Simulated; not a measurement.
**CH7B2NO: vertical energies of changing the electron count in Python**

What does it cost to change the electron count of CH7B2NO? Aim: vertical energies of changing the electron count, for CH7B2NO, run from a script. SMILES: BNBOC.

Program: an electronic-structure code, driven from Python. Level of theory: B3LYP+D3(BJ)/cc-pVDZ. These are calculated values, not measurements.

## Step 1: The system

Bond lengths: B1–N2 1.523 Å, N2–B3 1.523 Å, B3–O4 1.472 Å, O4–C5 1.408 Å, B1–H6 1.183 Å, B1–H7 1.181 Å, N2–H8 1.045 Å, B3–H9 1.184 Å, C5–H10 1.109 Å, C5–H11 1.115 Å, C5–H12 1.115 Å. Angles (14 of 16 angles, heavy atoms first): B1–N2–B3 108.0°, N2–B3–O4 119.9°, B3–O4–C5 108.5°, B1–N2–H8 107.3°, B3–N2–H8 107.2°, N2–B1–H6 120.5°, N2–B1–H7 119.7°, N2–B3–H9 120.4°, O4–B3–H9 119.6°, O4–C5–H10 108.4°, O4–C5–H11 111.7°, O4–C5–H12 111.6°, H6–B1–H7 119.3°, H10–C5–H11 107.1°.

The script holds or builds the structure itself.

## Step 2: The script

run_ip.py reads:

```python
import logging
import sys

import dft as az

logging.basicConfig(stream=sys.stdout, format='%(levelname)s:%(name)s:%(message)s')
logger = logging.getLogger('run')
logger.setLevel(logging.INFO)


def total_energy(molecule, charge=0, unpaired=0):
    calc = (
        molecule.calculation()
        .basis(gaussian='cc-pVDZ')
        .functional('b3lyp', dispersion='d3bj')
    )
    if charge:
        calc = calc.charge(charge)
    if unpaired:
        calc = calc.spin('collinear', total=unpaired)
    report = calc.run(threads=1, backend='cpu').report
    if report['published_state_doubts']:
        print('  doubts:', report['published_state_doubts'])
    return report['free_energy_ev']

GEOMETRY = '''
B    -1.63560    0.71970   -0.92730
N    -1.43030   -0.29310    0.19120
B    -0.06950   -0.94780   -0.00980
O     0.93490   -0.89840    1.06510
C     1.75750    0.22440    0.85570
H    -1.66500    0.36980   -2.05730
H    -1.90230    1.83890   -0.66120
H    -2.15290   -1.03800    0.07250
H     0.15860   -1.56340   -0.99490
H     2.51730    0.25660    1.66350
H     2.30930    0.15620   -0.11070
H     1.17800    1.17510    0.91310
'''

molecule = az.Crystal.molecule()
for line in GEOMETRY.strip().splitlines():
    symbol, *xyz = line.split()
    molecule = molecule.atom(symbol, [float(v) for v in xyz])

parent = total_energy(molecule, 0, 0)
cation = total_energy(molecule, 1, 1)
logger.info(f'E(N)   = {parent:.5f} eV')
logger.info(f'E(N-1) = {cation:.5f} eV  (1 unpaired)')
logger.info(f'vertical ionisation energy {cation - parent:.3f} eV')
```

## Step 3: The calls as engine input

The package turns the script's settings into the engine's input (first run):

```yaml
crystal:
  periodic: [false, false, false]
  atoms:
    - { symbol: B, position_ang: [-1.6356, 0.7197, -0.9273] }
    - { symbol: "N", position_ang: [-1.4303, -0.2931, 0.1912] }
    - { symbol: B, position_ang: [-0.0695, -0.9478, -0.0098] }
    - { symbol: O, position_ang: [0.9349, -0.8984, 1.0651] }
    - { symbol: C, position_ang: [1.7575, 0.2244, 0.8557] }
    - { symbol: H, position_ang: [-1.665, 0.3698, -2.0573] }
    - { symbol: H, position_ang: [-1.9023, 1.8389, -0.6612] }
    - { symbol: H, position_ang: [-2.1529, -1.038, 0.0725] }
    - { symbol: H, position_ang: [0.1586, -1.5634, -0.9949] }
    - { symbol: H, position_ang: [2.5173, 0.2566, 1.6635] }
    - { symbol: H, position_ang: [2.3093, 0.1562, -0.1107] }
    - { symbol: H, position_ang: [1.178, 1.1751, 0.9131] }
basis:
  gaussian:
    orbitals: cc-pVDZ
hamiltonian:
  xc: b3lyp
  dispersion: d3bj
```

## Step 4: The run

On the command line:

```
$ python run_ip.py
```

Standard output:

```text
INFO:run:E(N)   = -6041.48871 eV
INFO:run:E(N-1) = -6032.44888 eV  (1 unpaired)
INFO:run:vertical ionisation energy 9.040 eV
```

It took 15 s on 1 thread of Arm Neoverse V1, shared host; peak memory 0.34 GiB.

## Step 5: Inputs of later runs

The engine's inputs for the other runs:

Run 2, against run 1:

```diff
@@ -21,0 +22,4 @@
+magnetization:
+  spin_polarized: true
+  initial_magnetization: 1.0
+total_charge: 1.0
```

## Step 6: The runs side by side

The 2 runs, in the order started:

```csv
run,system,unpaired or total moment,energy (eV),<S²>,SCF cycles,CPU time (s)
1,CH7B2NO,not set,-6041.4887,0.00,16,3.2
2,"CH7B2NO, charge +1",1,-6032.4489,0.76,39,12
```

Totals carry meaning only in balanced differences at one level of theory.

## Step 7: Summary of results

| quantity | value |
| --- | --- |
| vertical ionisation energy | 9.040 eV |
| runs compared | 2 |

The ionisation energy is a difference of two total energies at the neutral geometry. At this unrelaxed geometry removing an electron costs 9.04 eV. Caveats:
- The geometry is a force-field or estimated start, not a minimum of this method, and the basis set is short of its limit. All parts are taken at fixed geometry, without zero-point energy. At an unrelaxed start these energies can be a whole eV from those at the minimum, and a small affinity can change sign.
- b3lyp holds the VWN-RPA fit, as in Gaussian; the form of ORCA and Turbomole is b3lyp5.
